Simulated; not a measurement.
# TlPt2: a trial structure relaxed, part 4 of 4

Where does TlPt2 go from the start given, AlB2 type (P6/mmm, No. 191)?

DFT PBE, scalar-relativistic, plane waves, PAW.

### Step 10. Relaxing cell and atoms (the lower structure)

input.yaml

```yaml
crystal:
  lattice:
    - [4.5288901941, 0.0, 0.0]
    - [0.0, 3.9695943995, 0.0]
    - [0.0, 0.0, 7.1465463719]
  atoms:
    - { symbol: Tl, position: [0.0, 0.0744592856, 0.4757154416] }
    - { symbol: Tl, position: [0.5, 0.9255407144, 0.9757154416] }
    - { symbol: Pt, position: [0.0, 0.6018711243, 0.1785722602] }
    - { symbol: Pt, position: [0.5, 0.3981288757, 0.6785722602] }
    - { symbol: Pt, position: [0.5, 0.6397314664, 0.345740492] }
    - { symbol: Pt, position: [0.0, 0.3602685336, 0.845740492] }
basis:
  ecutwfc: 420
kpoints:
  mp_grid: { grid: [8, 10, 6] }
hamiltonian:
  xc: pbe
scf:
  occupations: { method: gaussian, width: 0.1 }
output:
  forces: true
  stress: true
  eigenvalues: true
relax:
  adjacent_minimum: "off"
  f_tol: 0.01
  max_steps: 80
  cell: { stress_tol: 0.05 }
```

Command:

```bash
> dft run input.yaml --threads 1 --pin off --max-ram 2560MiB --backend cpu --events-out ev --progress --plain --runs-dir out
```

The log of the run:

```text
Warning: RAYON_NUM_THREADS=1 ignored (pool sized by the plan → 1); use --threads N
Engine: dft, x86_64-unknown-linux-gnu
Pseudopotentials: kind: paw
Pseudopotential: Tl, paw, valence charge 13, recommended cutoff 420 eV (normal), Tl.paw
Pseudopotential: Pt, paw, valence charge 18, recommended cutoff 420 eV (normal), Pt.paw
Functional definition: PBE
  parameter kappa = 0.804
  parameter beta = 0.06672455060314922
  exchange = pbe_x(kappa = kappa, mu = beta*pi^2/3)
  correlation = pbe_c(beta = beta)
Crystal: 6 atoms, lattice volume = 128.480 Å³
Basis set: ecut = 420 eV, 2509 PW (Γ), exchange–correlation on 64×54×96 points (8 copies of the dense FFT grid, shifted against one another)
Bands: 59, of which v1, the nominal top of the filled ones, is band 49 counted from 1 (48 counted from 0)
Symmetry: 4 space group operations
Space group: Pmn21 (ITA 31), of the structure as read, at distance tolerance 5.0e-5 Å
k-points: 120 of 480 (time reversal used)
Non-local potential: Tl, projectors of the file, l = 0: 2, l = 1: 2, l = 2: 2, l = 3: 1
Non-local potential: Pt, projectors of the file, l = 0: 3, l = 1: 2, l = 2: 2, l = 3: 1
PAW form: soft (Blöchl's): semilocal exchange-correlation on the pseudo side does not see the compensation charge
PAW one-centre angular grid: Tl, 590 points (default); XC on 64 Gauss nodes
PAW one-centre angular grid: Pt, 590 points (default); XC on 64 Gauss nodes
Initial density: superposition of atomic densities (neutral atoms: chi_scale 0, normalization atom), corrected by the library's trained network
Initial wavefunctions: pseudopotential atomic-orbital guess
Functional: x = pbe(κ = 0.804, μ = 0.2195149727645171), c = pbe(β = 0.06672455060314922)
SCF iter   1: F=—  HF=-72979.146357 eV  |F-HF|=—  |Δ(HF+E_count)|=         —  Δρ=5.17e-3  dr2=1.44e-2  ethr=1.77e-3  ⟨swp⟩=5.7  Hψ=24190  notcnv=0  defer=141
preconditioner: auto → Kerker (q_TF=auto, 2.608 Å⁻¹)  [metal: Δε(μ)=0.003 eV  Ē_g=9.564 eV  σ=0.100 eV  W_gap=0.02  n_scr=36 (ndim 8)  ℏωp=26.6 eV  f_vac=0.000  D(μ)=3.57/eV (n_scr^D=24)]
SCF iter   2: F=—  HF=-72979.148972 eV  |F-HF|=—  |Δ(HF+E_count)|=   2.62e-3  Δρ=2.82e-3  dr2=5.82e-3  ethr=1.47e-5  ⟨swp⟩=2.0  Hψ=8914  notcnv=0  defer=156
SCF iter   3: F=—  HF=-72979.148772 eV  |F-HF|=—  |Δ(HF+E_count)|=   2.00e-4  Δρ=4.83e-4  dr2=5.75e-4  ethr=5.94e-6  ⟨swp⟩=2.6  Hψ=11209  notcnv=0  defer=156
SCF iter   4: F=—  HF=-72979.148686 eV  |F-HF|=—  |Δ(HF+E_count)|=   8.60e-5  Δρ=1.80e-4  dr2=8.03e-5  ethr=5.87e-7  ⟨swp⟩=2.2  Hψ=9283  notcnv=0  defer=156
SCF iter   5: F=—  HF=-72979.148707 eV  |F-HF|=—  |Δ(HF+E_count)|=   2.12e-5  Δρ=7.06e-5  dr2=9.76e-6  ethr=8.19e-8  ⟨swp⟩=2.4  Hψ=10035  notcnv=0  defer=156
SCF iter   6: F=—  HF=-72979.148708 eV  |F-HF|=—  |Δ(HF+E_count)|=   1.26e-6  Δρ=1.62e-5  dr2=4.64e-7  ethr=9.96e-9  ⟨swp⟩=2.0  Hψ=9541  notcnv=0  defer=156
SCF iter   7: F=-72979.148709 eV  HF=-72979.148709 eV  |F-HF|=4.45e-9  |Δ(HF+E_count)|=   1.12e-7  Δρ=5.25e-6  dr2=4.52e-8  ethr=1.02e-10  ⟨swp⟩=9.1  Hψ=27521  notcnv=0
SCF 1 converged in 7 iterations: F = -72979.148709 eV  dr2 = 4.52e-8
relax step   1: F+E_penalty+E_count = -72979.14870851 eV  Δ(F+E_penalty+E_count) = +0.000e0 eV  max|allowed force component| = 5.041e-2 eV/Å  Δτ_max = 0.0000 Å  P = -0.005 GPa  Ω = 128.480 Å³  (7 SCF iters, dr2 threshold 1.00e-7 eV, accepted)
Crystal: 6 atoms, lattice volume = 128.321 Å³
Initial density: handed on by an earlier stage of this run
Initial wavefunctions: those handed on with the density
iter 1 solved again at ethr=4.76e-7 eV; its pass at ethr=3.10e-3 eV (dr2=4.67e-4 eV) is discarded
SCF iter   1: F=—  HF=-72979.149255 eV  |F-HF|=—  |Δ(HF+E_count)|=         —  Δρ=7.77e-4  dr2=4.16e-4  ethr=4.76e-7  ⟨swp⟩=2.8  Hψ=28151  notcnv=0
preconditioner: auto → Kerker (q_TF=auto, 2.608 Å⁻¹)  [metal: Δε(μ)=0.010 eV  Ē_g=9.569 eV  σ=0.100 eV  W_gap=0.06  n_scr=36 (ndim 8)  ℏωp=26.6 eV  f_vac=0.000  D(μ)=3.64/eV (n_scr^D=24)]
SCF iter   2: F=—  HF=-72979.149154 eV  |F-HF|=—  |Δ(HF+E_count)|=   1.01e-4  Δρ=4.08e-4  dr2=1.17e-4  ethr=4.25e-7  ⟨swp⟩=2.2  Hψ=12048  notcnv=0
SCF iter   3: F=—  HF=-72979.149140 eV  |F-HF|=—  |Δ(HF+E_count)|=   1.32e-5  Δρ=4.90e-5  dr2=2.63e-6  ethr=1.20e-7  ⟨swp⟩=2.0  Hψ=12011  notcnv=0
SCF iter   4: F=—  HF=-72979.149140 eV  |F-HF|=—  |Δ(HF+E_count)|=   4.06e-8  Δρ=1.09e-5  dr2=2.48e-7  ethr=2.68e-9  ⟨swp⟩=2.1  Hψ=12299  notcnv=0
iter 5 did not close the SCF: its close was put off for the readings that it lacked (scf_convergence_deferred on its scf_iter line)
SCF iter   5: F=-72979.149140 eV  HF=-72979.149140 eV  |F-HF|=1.75e-8  |Δ(HF+E_count)|=   1.43e-9  Δρ=3.70e-6  dr2=4.06e-8  ethr=2.53e-10  ⟨swp⟩=2.0  Hψ=9856  notcnv=0
SCF iter   6: F=-72979.149140 eV  HF=-72979.149140 eV  |F-HF|=4.66e-10  |Δ(HF+E_count)|=   2.33e-9  Δρ=1.21e-6  dr2=2.60e-9  ethr=4.14e-11  ⟨swp⟩=2.0  Hψ=19890  notcnv=0
SCF 2 converged in 6 iterations: F = -72979.149140 eV  dr2 = 2.60e-9
relax step   2: F+E_penalty+E_count = -72979.14914045 eV  Δ(F+E_penalty+E_count) = -4.319e-4 eV  max|allowed force component| = 2.398e-2 eV/Å  Δτ_max = 0.0057 Å  P = +0.001 GPa  Ω = 128.321 Å³  energy of the carried Pulay correction = +6.479e-5 eV  (6 SCF iters, dr2 threshold 1.59e-7 eV, accepted)
Crystal: 6 atoms, lattice volume = 128.276 Å³
Basis set: ecut = 420 eV, 2501 PW (Γ), exchange–correlation on 64×54×96 points (8 copies of the dense FFT grid, shifted against one another)
iter 1 solved again at ethr=1.45e-7 eV; its pass at ethr=3.10e-3 eV (dr2=1.42e-4 eV) is discarded
SCF iter   1: F=—  HF=-72979.149304 eV  |F-HF|=—  |Δ(HF+E_count)|=         —  Δρ=4.17e-4  dr2=1.32e-4  ethr=1.45e-7  ⟨swp⟩=2.0  Hψ=27564  notcnv=0
preconditioner: auto → Kerker (q_TF=auto, 2.609 Å⁻¹)  [metal: Δε(μ)=0.009 eV  Ē_g=9.570 eV  σ=0.100 eV  W_gap=0.05  n_scr=36 (ndim 8)  ℏωp=26.6 eV  f_vac=0.000  D(μ)=3.64/eV (n_scr^D=24)]
SCF iter   2: F=—  HF=-72979.149274 eV  |F-HF|=—  |Δ(HF+E_count)|=   3.05e-5  Δρ=2.19e-4  dr2=3.63e-5  ethr=1.35e-7  ⟨swp⟩=2.0  Hψ=12094  notcnv=0
SCF iter   3: F=—  HF=-72979.149284 eV  |F-HF|=—  |Δ(HF+E_count)|=   1.04e-5  Δρ=2.75e-5  dr2=5.17e-7  ethr=3.70e-8  ⟨swp⟩=2.0  Hψ=12176  notcnv=0
SCF iter   4: F=—  HF=-72979.149282 eV  |F-HF|=—  |Δ(HF+E_count)|=   1.66e-6  Δρ=4.79e-6  dr2=3.52e-8  ethr=5.27e-10  ⟨swp⟩=2.0  Hψ=12761  notcnv=0
iter 5 did not close the SCF: its close was put off for the readings that it lacked (scf_convergence_deferred on its scf_iter line)
SCF iter   5: F=-72979.149282 eV  HF=-72979.149282 eV  |F-HF|=1.27e-9  |Δ(HF+E_count)|=   5.59e-9  Δρ=1.44e-6  dr2=5.27e-9  ethr=3.59e-11  ⟨swp⟩=2.0  Hψ=9826  notcnv=0
SCF iter   6: F=-72979.149282 eV  HF=-72979.149282 eV  |F-HF|=2.91e-11  |Δ(HF+E_count)|=  2.62e-10  Δρ=4.70e-7  dr2=4.32e-10  ethr=5.38e-12  ⟨swp⟩=2.0  Hψ=20111  notcnv=0
SCF 3 converged in 6 iterations: F = -72979.149282 eV  dr2 = 4.32e-10
relax step   3: F+E_penalty+E_count = -72979.14928250 eV  Δ(F+E_penalty+E_count) = -1.420e-4 eV  max|allowed force component| = 3.602e-3 eV/Å  Δτ_max = 0.0028 Å  P = +0.011 GPa  Ω = 128.276 Å³  energy of the carried Pulay correction = +8.302e-5 eV  (6 SCF iters, dr2 threshold 3.59e-8 eV, accepted)
Initial wavefunctions: pseudopotential atomic-orbital guess (no wavefunctions were taken with the density)
iter 1 solved again at ethr=1.70e-7 eV; its pass at ethr=3.10e-3 eV (dr2=1.67e-4 eV) is discarded
SCF iter   1: F=—  HF=-72979.149196 eV  |F-HF|=—  |Δ(HF+E_count)|=         —  Δρ=4.05e-6  dr2=4.48e-9  ethr=1.70e-7  ⟨swp⟩=3.0  Hψ=40054  notcnv=0
eigensolver tolerance schedule: the retry pair's looser diagonalisation over-reported the residual by 37234.22 of it (diagonalisation noise at an unbounded share of the residual, at the tolerance the schedule requests for it); recorded, not acted on — ethr = c·dr2/N_el stays at c = 1.0e-1
SCF iter   2: F=—  HF=-72979.149219 eV  |F-HF|=—  |Δ(HF+E_count)|=   2.28e-5  Δρ=2.05e-6  dr2=1.34e-9  ethr=4.57e-12  ⟨swp⟩=3.1  Hψ=16891  notcnv=0
SCF iter   3: F=—  HF=-72979.149219 eV  |F-HF|=—  |Δ(HF+E_count)|=  8.88e-10  Δρ=6.66e-7  dr2=1.94e-10  ethr=1.37e-12  ⟨swp⟩=2.7  Hψ=13397  notcnv=0
iter 4 did not close the SCF: its close was put off for the readings that it lacked (scf_convergence_deferred on its scf_iter line)
SCF iter   4: F=-72979.149219 eV  HF=-72979.149219 eV  |F-HF|=1.46e-11  |Δ(HF+E_count)|=  1.60e-10  Δρ=1.60e-7  dr2=5.48e-11  ethr=1.00e-12  ⟨swp⟩=1.0  Hψ=7080  notcnv=0
iter 5 did not close the SCF: its close was put off for the readings that it lacked (scf_convergence_deferred on its scf_iter line)
SCF iter   5: F=-72979.149219 eV  HF=-72979.149219 eV  |F-HF|=0.00e0  |Δ(HF+E_count)|=    0.00e0  Δρ=5.91e-8  dr2=8.16e-12  ethr=1.00e-12  ⟨swp⟩=1.0  Hψ=7080  notcnv=0
iter 6 did not close the SCF: its close was put off for the readings that it lacked (scf_convergence_deferred on its scf_iter line)
SCF iter   6: F=-72979.149219 eV  HF=-72979.149219 eV  |F-HF|=1.46e-11  |Δ(HF+E_count)|=    0.00e0  Δρ=1.35e-8  dr2=3.47e-13  ethr=1.00e-12  ⟨swp⟩=1.0  Hψ=7080  notcnv=0
iter 7 did not close the SCF: its close was put off for the readings that it lacked (scf_convergence_deferred on its scf_iter line)
SCF iter   7: F=-72979.149219 eV  HF=-72979.149219 eV  |F-HF|=0.00e0  |Δ(HF+E_count)|=    0.00e0  Δρ=6.23e-9  dr2=5.62e-14  ethr=1.00e-12  ⟨swp⟩=1.0  Hψ=7080  notcnv=0
SCF iter   8: F=-72979.149219 eV  HF=-72979.149219 eV  |F-HF|=1.46e-11  |Δ(HF+E_count)|=    0.00e0  Δρ=3.32e-9  dr2=1.53e-14  ethr=1.00e-12  ⟨swp⟩=1.0  Hψ=14658  notcnv=0
SCF 4 converged in 8 iterations: F = -72979.149219 eV  dr2 = 1.53e-14
relax step   4: F+E_penalty+E_count = -72979.14921872 eV  Δ(F+E_penalty+E_count) = +6.378e-5 eV  max|allowed force component| = 3.599e-3 eV/Å  Δτ_max = 0.0000 Å  P = +0.012 GPa  Ω = 128.276 Å³  stress off target by 4.64e-2 GPa  SCF on the basis re-selected at this cell (its energy is not comparable with the rows above)  (8 SCF iters)
basis re-selected at this cell: Δ(F+E_penalty+E_count) = +6.378e-5 eV, ΔP = +0.000 GPa vs the last step (what re-selecting the basis moved, of the pressure what is left beyond the Pulay correction that the steps carried, after the strain that the cell walked since its last selection, with what the two solves' SCF thresholds leave and, on support functions, any second-order correction that the steps lacked; it is no measure of the basis error at this ecutwfc). This SCF's stress stands 4.64e-2 GPa from its target on what of the cell is left free (relax.cell.stress_tol is 5.00e-2 GPa) and its largest allowed force component is 3.60e-3 eV/Å (relax.f_tol is 1.00e-2 eV/Å): within both
SCF converged after 8 iterations
Free energy (F): -72979.149219 eV
Harris-Foulkes:  -72979.149219 eV  (|F-HF|=1.46e-11)
Internal energy: -72979.131042 eV  (E = F + TS)
E sigma→0 (E₀):  -72979.140130 eV
Entropy (-TS):   -0.018177 eV (-3.030 meV/atom)
Fermi energy:    14.810934 eV
--- Per-component energies (eV) ---
  E_band       = -954.773480
  E_kinetic    = 3225.939435
  E_local      = -10123.313568  (includes V_loc(G=0)·N_el)
  E_nonlocal   = 1437.193267
  E_hartree    = 3856.350323
  E_xc         = -1503.621727
  E_vxc        = -1489.530173  (∫ρ·V_xc dr)
  E_paw        = -58155.306601  (= ΣΔE_a)
  E_vpaw       = -1717.763980  (= ΣTr[D̂ρ^β])
  E_aug_tail   = 0.000881  (compensation charges beyond the density's cutoff)
  E_ewald      = -11716.373051
  E_smearing   = -0.018177  (= −TS)
  E_closure    = 0.000000  (closes the sum)
  Σ components = -72979.149219   (vs F -72979.149219, Δ=0.00e0)
--- Forces (eV/Å), atoms counted from 1 ---
  atom   1  Tl     0.00000000    -0.00020422     0.00076764
  atom   2  Tl     0.00000000     0.00020422     0.00076764
  atom   3  Pt     0.00000000    -0.00323426     0.00283127
  atom   4  Pt     0.00000000     0.00323426     0.00283127
  atom   5  Pt     0.00000000     0.00320178    -0.00359891
  atom   6  Pt     0.00000000    -0.00320178    -0.00359891
  max |Σ_I F_I| component: 7.14e-9 eV/Å
--- Stress (GPa, compression-positive) ---
       -0.002465       0.000000       0.000000
        0.000000      -0.009449       0.000000
        0.000000       0.000000       0.046426
  P = ⅓ Tr σ = 0.0115 GPa (0.115 kbar)
--- Band table (eV; the first three rows and the last of 120) ---
  k-point 0: bands = ["-83.2075", "-83.2031", "-83.0752", "-83.0708", "-37.7878", "-37.7604", "-37.7365", "-37.6700", "-37.4248", "-37.3595", "-37.3558", "-37.3312", "-37.1298", "-37.1233", "-36.9667", "-36.9600", "3.4972", "3.5055", "3.5270", "3.5376", "3.5650", "3.6023", "3.6062", "3.6515", "3.6905", "3.7533", "5.5218", "7.7546", "9.3553", "10.5122", "10.5701", "10.8998", "10.9842", "11.0366", "11.2048", "11.3022", "11.4920", "11.5690", "11.7705", "11.8281", "12.3429", "12.5555", "13.3110", "13.4048", "13.4832", "13.6011", "13.7995", "14.1509", "14.3270", "14.9205", "16.1014", "17.6433", "18.6556", "19.4453", "20.1326", "21.0680", "21.4441", "21.6392", "22.5606"]
  k-point 1: bands = ["-83.2072", "-83.2034", "-83.0749", "-83.0711", "-37.7860", "-37.7624", "-37.7328", "-37.6755", "-37.4191", "-37.3597", "-37.3574", "-37.3330", "-37.1293", "-37.1237", "-36.9662", "-36.9604", "3.5037", "3.5072", "3.5329", "3.5420", "3.5611", "3.5981", "3.6083", "3.6472", "3.6943", "3.7486", "5.6169", "7.4956", "9.3777", "10.6035", "10.6097", "10.7356", "10.9666", "11.0107", "11.1350", "11.4336", "11.4899", "11.5489", "11.8468", "11.9950", "12.3123", "12.6302", "13.2940", "13.3361", "13.4002", "13.4567", "13.8184", "14.0562", "14.5987", "15.3773", "16.1598", "17.4693", "18.7875", "19.3907", "19.4426", "20.0974", "21.2068", "22.2290", "22.7455"]
  k-point 2: bands = ["-83.2064", "-83.2042", "-83.0740", "-83.0718", "-37.7813", "-37.7676", "-37.7222", "-37.6895", "-37.4047", "-37.3708", "-37.3520", "-37.3379", "-37.1281", "-37.1249", "-36.9650", "-36.9616", "3.5144", "3.5181", "3.5419", "3.5511", "3.5541", "3.5865", "3.6144", "3.6363", "3.7050", "3.7363", "5.8999", "6.9332", "9.5324", "10.2761", "10.6943", "10.6947", "10.8451", "10.9336", "11.4374", "11.4870", "11.5137", "11.5429", "12.0616", "12.1683", "12.2749", "12.8130", "12.8468", "13.2399", "13.3866", "13.4295", "13.8669", "13.9869", "15.3563", "16.2269", "16.3106", "17.1291", "18.2868", "18.2897", "19.0492", "19.5346", "21.3292", "22.2760", "23.2727"]
  k-point 119: bands = ["-83.2032", "-83.2032", "-83.0751", "-83.0751", "-37.7675", "-37.7675", "-37.6545", "-37.6545", "-37.4645", "-37.4645", "-37.3294", "-37.3294", "-37.1239", "-37.1239", "-36.9679", "-36.9679", "3.4223", "3.4223", "3.5291", "3.5291", "3.6298", "3.6298", "3.6916", "3.6916", "3.7911", "3.7911", "8.1128", "8.1128", "9.6864", "9.6864", "10.4014", "10.4014", "10.5461", "10.5461", "11.2422", "11.2422", "11.4184", "11.4184", "12.3629", "12.3629", "13.2320", "13.2320", "13.4195", "13.4195", "13.8171", "13.8171", "13.9920", "13.9920", "14.2759", "14.2759", "15.3313", "15.3313", "15.7186", "15.7186", "19.9989", "19.9989", "20.2687", "20.2687", "21.9938"]
--- Relaxed structure (3 steps of the walk, 3 accepted, 1 SCFs on fresh bases) ---
  F+E_penalty+E_count = -72979.14921872 eV   max|allowed force component| = 3.599e-3 eV/Å   (the final SCF, on the basis selected at the relaxed cell)
  cell:  # Å, volume = 128.2758 Å³
    - [4.528489206721017, 0.0, 0.0]
    - [0.0, 3.9622169705727948, 0.0]
    - [0.0, 0.0, 7.149130804227556]
  atoms:
    - { symbol: Tl, position: [8.505085625154862e-35, 0.07377299949299553, 0.47602666396118976] }
    - { symbol: Tl, position: [0.5, 0.9262270005070046, 0.9760266639611898] }
    - { symbol: Pt, position: [6.378814218866146e-35, 0.6007347330825382, 0.17804786546161377] }
    - { symbol: Pt, position: [0.5, 0.39926526691746184, 0.6780478654616139] }
    - { symbol: Pt, position: [0.5, 0.6416950527196877, 0.3459536643771965] }
    - { symbol: Pt, position: [-1.0631357031443576e-34, 0.3583049472803123, 0.8459536643771964] }
```

It took 3.9 min on 1 thread of Intel Xeon Platinum 8488C (Sapphire Rapids), shared host; peak memory 0.86 GiB.

Step by step:

| step | E - E(step 1) (eV/cell) | largest force component (eV/Å) | pressure (GPa) | volume (Å³) |
| --- | --- | --- | --- | --- |
| 1 | 0.0000 | 0.0504 | -0.01 | 128.48 |
| 2 | -0.0004 | 0.0240 | 0.00 | 128.32 |
| 3 | -0.0006 | 0.0036 | 0.01 | 128.28 |
| 4 | -0.0005 | 0.0036 | 0.01 | 128.28 |

Step 1 is the start. Step 4 repeats the geometry before it on a plane-wave basis chosen anew for that cell, so its energy need not be comparable with the rows above.

|  | before | after | change |
| --- | --- | --- | --- |
| a (Å) | 4.529 | 4.528 | 0.0 % |
| b (Å) | 3.970 | 3.962 | -0.2 % |
| c (Å) | 7.147 | 7.149 | 0.0 % |
| volume (Å³/atom) | 21.41 | 21.38 | -0.2 % |
| shortest distance (Å) | 2.565 | 2.561 | -0.1 % |
| space group (0.01 Å) | Pmn2_1 | Pmn2_1 | same |

Forces and stress were held to the start's 4 operations: a distortion of lower symmetry was not tested.

### Step 11. Changing settings: occupations.method cold, occupations.width 0.005

input.yaml

```yaml
crystal:
  lattice:
    - [4.5284892067, 0.0, 0.0]
    - [0.0, 3.9622169706, 0.0]
    - [0.0, 0.0, 7.1491308042]
  atoms:
    - { symbol: Tl, position: [0.0, 0.0737729995, 0.476026664] }
    - { symbol: Tl, position: [0.5, 0.9262270005, 0.976026664] }
    - { symbol: Pt, position: [0.0, 0.6007347331, 0.1780478655] }
    - { symbol: Pt, position: [0.5, 0.3992652669, 0.6780478655] }
    - { symbol: Pt, position: [0.5, 0.6416950527, 0.3459536644] }
    - { symbol: Pt, position: [0.0, 0.3583049473, 0.8459536644] }
basis:
  ecutwfc: 420
kpoints:
  mp_grid: { grid: [8, 10, 6] }
hamiltonian:
  xc: pbe
scf:
  occupations: { method: cold, width: 0.005 }
output:
  forces: true
  eigenvalues: true
  stress: true
```

Command:

```bash
> dft run input.yaml --threads 1 --pin off --max-ram 2560MiB --backend cpu --events-out ev --progress --plain --runs-dir out
```

The log of the run (excerpt; [...] marks lines left out):

```text
Warning: RAYON_NUM_THREADS=1 ignored (pool sized by the plan → 1); use --threads N
[...]
[... 4 set-up lines as earlier in the session ...]
[...]
Crystal: 6 atoms, lattice volume = 128.276 Å³
[...]
  atom   3  Pt     0.00000000    -0.00614033    -0.00345605
  atom   4  Pt     0.00000000     0.00614033    -0.00345605
  atom   5  Pt     0.00000000     0.00347226    -0.00133904
  atom   6  Pt     0.00000000    -0.00347226    -0.00133904
[...]
--- Stress (GPa, compression-positive) ---
       -0.078384       0.000000       0.000000
        0.000000      -0.075392       0.000000
        0.000000       0.000000       0.073155
  P = ⅓ Tr σ = -0.0269 GPa (-0.269 kbar)
--- Band table (eV; the first three rows and the last of 120) ---
[...]
```

Wall time 55 s (1 thread of Intel Xeon Platinum 8488C (Sapphire Rapids), shared host); peak memory 0.82 GiB.

```csv
run,ending,energy change,pressure (GPa),gap (eV),force (eV/Å),cycles,time
step 10,converged,0,0.0,0.00,0.00,-,3.9 min
variant,converged,+0.1 meV/atom (σ→0),0.0,0.00,0.01,7,55 s
```

Changing the smearing hardly moves the energy: +0.1 meV/atom.

### Step 12. What came out

The summary covers parts 1 to 4.

Formation energies count from the elements, computed with the same settings in runs not shown here.

| candidate | start | space group at the end | atoms | volume (Å³/atom) | energy above the lowest (meV/atom) | gap on the mesh (eV) | formation energy (eV/atom) |
| --- | --- | --- | --- | --- | --- | --- | --- |
| A' | from a rattle test | Pmn2_1 | 6 | 21.38 | 0.0 | 0.00 | +0.206 |
| A | AlB2 type (P6/mmm, No. 191) | P6/mmm | 3 | 20.70 | 27.9 | 0.00 | +0.233 |

What this shows: A' (Pmn2_1) is lowest, 28 meV/atom under A. Other structures, not tried here, may lie lower. The lowest formation energy here, +0.21 eV/atom, is positive, so the elements lie lower than the structures tried; another structure of the compound can lie lower. The runs treat Pt, Tl without spin-orbit coupling.
